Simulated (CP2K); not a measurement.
**GeH2 (SMILES [H][Ge][H]) at GFN1-xTB**

What is the energy difference between two shapes of GeH2 at GFN1-xTB? 

Program for the calculation: CP2K 2026.2.

1 further run of the same task is left out (set aside as unsound or not needed).

**1. The structure to begin with**

The species is GeH2 (3 atoms), meant as a singlet with charge 0. SMILES: `[H][Ge][H]`. The shape comes from GFN2-xTB, which is rough for such elements, and wasn't checked as a minimum.

Bond lengths: Ge1–H2 1.609 Å, Ge1–H3 1.607 Å. Angles: H2–Ge1–H3 86.5°.

**2. The energy at GFN1-xTB**

molecule.xyz reads:

```xyz
3

Ge     0.004590    -0.009050    -0.781020
H      1.098840    -0.017820     0.398440
H     -1.103430     0.026870     0.382580
```

calc.inp reads:

```
&FORCE_EVAL
  METHOD Quickstep
  &DFT
    CHARGE 0
    MULTIPLICITY 1
    ! Quickstep
    &QS
      METHOD XTB
      EPS_DEFAULT 1.0E-10
      &XTB
        GFN_TYPE 1
        CHECK_ATOMIC_CHARGES F
      &END XTB
    &END QS
    ! no periodic images
    &POISSON
      PERIODIC NONE
      POISSON_SOLVER ANALYTIC
    &END POISSON
    &SCF
      SCF_GUESS ATOMIC
      EPS_SCF 1.0E-06
      MAX_SCF 50
      &OT ON
        MINIMIZER CG
        PRECONDITIONER FULL_ALL
      &END OT
      &OUTER_SCF
        EPS_SCF 1.0E-06
        MAX_SCF 8
      &END OUTER_SCF
    &END SCF
    ! extra output
    &PRINT
      &MOMENTS
        PERIODIC F
        REFERENCE COM
        MAX_MOMENT 1
      &END MOMENTS
      &MO_CUBES
        NLUMO 3
        NHOMO -1
        WRITE_CUBE F
      &END MO_CUBES
      &HIRSHFELD OFF
      &END HIRSHFELD
    &END PRINT
  &END DFT
  ! structure
  &SUBSYS
    &CELL
      ABC [angstrom] 18.2 16 17.2
      PERIODIC NONE
    &END CELL
    &TOPOLOGY
      COORD_FILE_NAME molecule.xyz
      COORD_FILE_FORMAT XYZ
      &CENTER_COORDINATES
      &END CENTER_COORDINATES
    &END TOPOLOGY
  &END SUBSYS
&END FORCE_EVAL

&GLOBAL
  PROJECT calc
  RUN_TYPE ENERGY
  PRINT_LEVEL MEDIUM
&END GLOBAL
```

Started as:

```
OMP_NUM_THREADS=1 cp2k.psmp calc.inp > calc.out
```

What it wrote:

```text
CP2K| version string:                                       CP2K version 2026.2
[...]
 GLOBAL| Method name                                                        CP2K
[...]
 GLOBAL| Run type                                                         ENERGY
[...]
                             - Atoms:                                          3
[...]
                             - Spherical basis functions:                     13
[...]
 Number of electrons:                                                          6
[...]
     1 OT CG       0.15E+00    0.0     0.10091742        -2.6662135677 -2.67E+00
[...]
     8 OT CG       0.17E+00    0.0     0.00000062        -2.6866986195 -2.50E-11
  *** SCF run converged in     8 steps ***
[...]
 TB_DIPOLE| Moment [Debye]          0.00572403      -0.01414753      -1.22351795
 TB_DIPOLE| Derivative [a.u.]       0.00000000       0.00000000       0.00000000
[...]
 ENERGY| Total FORCE_EVAL ( QS ) energy [hartree]             -2.686698619507660
[...]
```

Run time: 0.34 s. Hardware: 1 thread of Arm Neoverse V2, shared host.

**3. The distorted shape, same level**

molecule.xyz reads:

```xyz
3

Ge     0.007009    -0.006618    -0.777211
H      1.129378    -0.028290     0.389724
H     -1.056868     0.031923     0.351978
```

job.inp reads:

```
&GLOBAL
    PROJECT_NAME job
    RUN_TYPE ENERGY
    PRINT_LEVEL MEDIUM
&END GLOBAL
&FORCE_EVAL
    METHOD Quickstep
    &DFT
        # Quickstep
        &QS
            METHOD XTB
            EPS_DEFAULT 1.0E-10
            &XTB
                GFN_TYPE 1
                CHECK_ATOMIC_CHARGES F
            &END XTB
        &END QS
        # no periodic images
        &POISSON
            PERIODIC NONE
            POISSON_SOLVER ANALYTIC
        &END POISSON
        &SCF
            SCF_GUESS ATOMIC
            EPS_SCF 1.0E-06
            MAX_SCF 50
            &OT
                MINIMIZER CG
                PRECONDITIONER FULL_ALL
            &END OT
            &OUTER_SCF
                EPS_SCF 1.0E-06
                MAX_SCF 8
            &END OUTER_SCF
        &END SCF
        # extra output
        &PRINT
            &MOMENTS
                PERIODIC F
                REFERENCE COM
                MAX_MOMENT 1
            &END MOMENTS
            &MO_CUBES
                NLUMO 3
                NHOMO -1
                WRITE_CUBE F
            &END MO_CUBES
            &HIRSHFELD OFF
            &END HIRSHFELD
        &END PRINT
    &END DFT
    &SUBSYS
        &CELL
            ABC 18.2 16.1 17.2
            PERIODIC NONE
        &END CELL
        &TOPOLOGY
            COORD_FILE_NAME molecule.xyz
            COORD_FILE_FORMAT XYZ
            &CENTER_COORDINATES
            &END CENTER_COORDINATES
        &END TOPOLOGY
    &END SUBSYS
&END FORCE_EVAL
```

Started as:

```
OMP_NUM_THREADS=1 cp2k.psmp -i job.inp > job.out 2>&1
```

What it wrote:

```text
CP2K| version string:                                       CP2K version 2026.2
[...]
 GLOBAL| Method name                                                        CP2K
[...]
 GLOBAL| Run type                                                         ENERGY
[...]
                             - Atoms:                                          3
[...]
                             - Spherical basis functions:                     13
[...]
 Number of electrons:                                                          6
[...]
     1 OT CG       0.15E+00    0.0     0.09952506        -2.6671482116 -2.67E+00
[...]
     8 OT CG       0.20E+00    0.0     0.00000059        -2.6874906774 -2.96E-11
  *** SCF run converged in     8 steps ***
[...]
 TB_DIPOLE| Moment [Debye]         -0.08563088      -0.00693906      -1.15617587
 TB_DIPOLE| Derivative [a.u.]       0.00000000       0.00000000       0.00000000
[...]
 ENERGY| Total FORCE_EVAL ( QS ) energy [hartree]             -2.687490677362314
[...]
```

It took 0.32 s on 1 thread of Arm Neoverse V2, shared host.

**4. Outcome**

Level: GFN1-xTB.

| quantity | value |
| --- | --- |
| first shape: total energy | -2.68670 Eh |
| first shape: dipole moment (from atomic charges alone) | 1.22 D |
| first shape: HOMO energy | -10.93 eV |
| first shape: dispersion energy | -0.85 kJ/mol |
| distorted shape: total energy | -2.68749 Eh |
| distorted shape: dipole moment (from atomic charges alone) | 1.16 D |
| distorted shape: HOMO energy | -10.94 eV |
| distorted shape: dispersion energy | -0.85 kJ/mol |
| energy change with the atoms displaced | -0.022 eV |

In words: With the atoms displaced the energy falls by 0.02 eV (0.5 kcal/mol). The first shape isn't relaxed at this level, so the change isn't measured from a minimum. The dipole (first shape) comes from point charges on the atoms alone, without atomic dipoles, so it is partial. The dipole (distorted shape) comes from point charges on the atoms alone, without atomic dipoles, so it is partial.
